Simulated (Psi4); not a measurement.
# BHSBr (SMILES S[B]Br) at UB3LYP/6-31G(d) (Cartesian functions)

Aim: the vertical doublet–quartet gap of BHSBr at UB3LYP/6-31G* (Cartesian functions), from 2 runs. 

The calculation is run with Psi4 1.11.

1 further run of the same task is left out (set aside as unsound or not needed).

## Step 1: The molecule

BHSBr: 4 atoms, total charge 0, spin state doublet. As SMILES, `S[B]Br`. The shape is that of a PBE0-D4/def2-TZVP optimisation.

Bond lengths: S1–B2 1.761 Å, B2–Br3 1.882 Å, S1–H4 1.345 Å. Angles: S1–B2–Br3 124.8°, B2–S1–H4 96.6°.

## Step 2: A single-point energy at UB3LYP/6-31G(d) (Cartesian functions)

Input file bbrhs.json:

```json
{
  "schema_name": "qcschema_input",
  "schema_version": 1,
  "molecule": {
    "schema_name": "qcschema_molecule",
    "schema_version": 2,
    "symbols": ["S", "B", "Br", "H"],
    "geometry": [-1.32658774, 0.50002153, -1.52784357, 0.88099032, -0.19464179, 0.86398278, 1.07071882, -3.28547784, 2.61443609, -0.5202416, 2.86633659, -1.98893675],
    "molecular_charge": 0,
    "molecular_multiplicity": 2,
    "fix_symmetry": "c1",
    "fix_com": true,
    "fix_orientation": true
  },
  "driver": "energy",
  "model": {
    "method": "b3lyp",
    "basis": "6-31G*"
  },
  "keywords": {
    "reference": "uks",
    "puream": false,
    "e_convergence": 1e-09,
    "d_convergence": 1e-08,
    "scf_type": "pk",
    "dft_radial_points": 99,
    "dft_spherical_points": 590,
    "maxiter": 200
  }
}
```

Command:

```bash
$ psi4 --qcschema bbrhs.json -n 1 --memory 1600MB
```

stdout:

```text
[...]
  Running in c1 symmetry.
[...]
  Nuclear repulsion =  176.893243408052740
[...]
  Multiplicity = 2
[...]
  Nalpha       = 29
  Nbeta        = 28
[...]
    Number of basis functions: 71
[...]
   @UKS iter   1: -2997.16649933769304   -1.23546e+00   2.29246e-02 DIIS/ADIIS
[...]
   @UKS iter  13: -2997.51106988989022   -4.54747e-13   3.73209e-09 DIIS
[...]
   @S^2 Observed:                7.529211267E-01
[...]
    Orbital Energies [Eh]
    ---------------------
    Alpha Occupied:
       1A   -482.876805     2A    -88.907255     3A    -62.535693
       4A    -56.355755     5A    -56.353751     6A    -56.353460
       7A     -8.723315     8A     -7.973124     9A     -6.842030
      10A     -6.550315    11A     -6.542925    12A     -6.541764
      13A     -5.936659    14A     -5.933403    15A     -5.929822
      16A     -2.644761    17A     -2.642588    18A     -2.641662
      19A     -2.635792    20A     -2.635757    21A     -0.811843
      22A     -0.770255    23A     -0.504754    24A     -0.426190
      25A     -0.386631    26A     -0.344962    27A     -0.328575
      28A     -0.293910    29A     -0.209446
    Alpha Virtual:
[...]
  @UKS Final Energy: -2997.51106988989022
   => Energetics <=
    Nuclear Repulsion Energy =            176.8932434080527401
    One-Electron Energy =               -4517.0640205143799903
    Two-Electron Energy =                1440.3223297911531517
    DFT Exchange-Correlation Energy =     -97.6626225747162948
    Empirical Dispersion Energy =           0.0000000000000000
    VV10 Nonlocal Energy =                  0.0000000000000000
    Total Energy =                      -2997.5110698898906776
[...]
 Multipole Moments:
 ------------------------------------------------------------------------------------
     Multipole            Electronic (a.u.)      Nuclear  (a.u.)        Total (a.u.)
 ------------------------------------------------------------------------------------
 L = 1.  Multiply by 2.5417464519 to convert [e a0] to [Debye]
 Dipole X            :        -20.1799195           20.1344649           -0.0454546
 Dipole Y            :        105.5298545         -105.0982523            0.4316022
 Dipole Z            :        -69.6525979           69.3907432           -0.2618547
 Magnitude           :                                                    0.5068673
[...]
```

The result, in JSON:

```text
{
 "driver": "energy",
 "model": {
  "method": "b3lyp",
  "basis": "6-31G*"
 },
 "success": true,
 "return_result": -2997.51106988989,
 "properties": {
  "calcinfo_nbasis": 71,
  "calcinfo_nmo": 71,
  "calcinfo_nalpha": 29,
  "calcinfo_nbeta": 28,
  "calcinfo_natom": 4,
  "nuclear_repulsion_energy": 176.89324340805274,
  "return_energy": -2997.51106988989,
  "scf_one_electron_energy": -4517.06402051438,
  "scf_two_electron_energy": 1440.3223297911532,
  "scf_xc_energy": -97.6626225747163,
  "scf_dipole_moment": [-0.04545463014185813, 0.4316022262026138, -0.2618546966465942],
  "scf_total_energy": -2997.51106988989,
  "scf_iterations": 13
 }
}
```

Wall time 7.5 s (1 thread of Intel Xeon 6975P-C (Granite Rapids), shared host); peak memory 0.6 GiB.

## Step 3: The quartet: energy and forces at UB3LYP/6-31G(d) (Cartesian functions)

Input file job.inp:

```
memory 1.6 GB

molecule {
  0 4
  S
  B 1 1.761198
  Br 2 1.882365 1 124.77711
  H 1 1.345219 2 96.56007 3 179.99012
  symmetry c1
  no_reorient
  no_com
}

set {
  reference            uks
  puream               false
  e_convergence        1e-09
  d_convergence        1e-08
  scf_type             pk
  dft_radial_points    99
  dft_spherical_points 590
  maxiter              200
}

energy_value, wavefunction = gradient("b3lyp/6-31G*", return_wfn=True)
```

Command:

```bash
$ psi4 -n 1 job.inp job.out
```

job.out:

```text
[...]
  Running in c1 symmetry.
[...]
  Nuclear repulsion =  176.893247660868411
[...]
  Multiplicity = 4
[...]
  Nalpha       = 30
  Nbeta        = 27
[...]
    Number of basis functions: 71
[...]
   @UKS iter   1: -2996.96950795483644   -1.03847e+00   2.28647e-02 ADIIS/DIIS
[...]
   @UKS iter  14: -2997.33228498617564   -3.63798e-12   6.95068e-09 DIIS
[...]
   @S^2 Observed:                3.755771450E+00
[...]
    Orbital Energies [Eh]
    ---------------------
    Alpha Occupied:
       1A   -482.879468     2A    -88.962652     3A    -62.537480
       4A    -56.357401     5A    -56.356781     6A    -56.354963
       7A     -8.725289     8A     -8.025742     9A     -6.756194
      10A     -6.549435    11A     -6.549317    12A     -6.542489
      13A     -5.992088    14A     -5.987026    15A     -5.982263
      16A     -2.645865    17A     -2.645591    18A     -2.640524
      19A     -2.639900    20A     -2.638511    21A     -0.825433
      22A     -0.796580    23A     -0.517348    24A     -0.439444
      25A     -0.393111    26A     -0.381310    27A     -0.332690
      28A     -0.323681    29A     -0.179972    30A     -0.115185
    Alpha Virtual:
[...]
  @UKS Final Energy: -2997.33228498617564
   => Energetics <=
    Nuclear Repulsion Energy =            176.8932476608684112
    One-Electron Energy =               -4516.4530332964477566
    Two-Electron Energy =                1439.8971949729643711
    DFT Exchange-Correlation Energy =     -97.6696943235608899
    Empirical Dispersion Energy =           0.0000000000000000
    VV10 Nonlocal Energy =                  0.0000000000000000
    Total Energy =                      -2997.3322849861756367
[...]
 Multipole Moments:
 ------------------------------------------------------------------------------------
     Multipole            Electronic (a.u.)      Nuclear  (a.u.)        Total (a.u.)
 ------------------------------------------------------------------------------------
 L = 1.  Multiply by 2.5417464519 to convert [e a0] to [Debye]
 Dipole X            :          0.0001534           -0.0002319           -0.0000786
 Dipole Y            :         -5.7611839            6.0182190            0.2570352
 Dipole Z            :          8.0690324           -9.0748353           -1.0058030
 Magnitude           :                                                    1.0381265
[...]
  -Total Gradient:
     Atom            X                  Y                   Z
    ------   -----------------  -----------------  -----------------
       1       -0.000002199857     0.009079227568     0.054961101359
       2       -0.000004248067    -0.029781376209    -0.047201673090
       3        0.000002585181     0.025615027909    -0.010866249557
       4        0.000003852367    -0.004923321795     0.003102987692
[...]
```

It took 11 s on 1 thread of Intel Xeon 6975P-C (Granite Rapids), shared host; peak memory 0.6 GiB.

## Step 4: Summary of results

At UB3LYP/6-31G* (Cartesian functions):

| quantity | value |
| --- | --- |
| doublet: total energy | -2997.51107 Eh |
| doublet: dipole moment | 1.29 D |
| doublet: HOMO energy (highest over α and β) | -5.70 eV |
| doublet: LUMO energy (lowest over α and β) | -2.03 eV |
| doublet: ⟨S²⟩ | 0.753 |
| quartet: total energy | -2997.33228 Eh |
| quartet: dipole moment | 2.64 D |
| quartet: HOMO energy (highest over α and β) | -3.13 eV |
| quartet: ⟨S²⟩ | 3.756 |
| quartet: largest force on an atom | 2.870 eV/Å |
| vertical energy of the quartet above the doublet | 4.865 eV |

In words: At this shape the quartet lies 4.86 eV (112 kcal/mol) above the doublet.
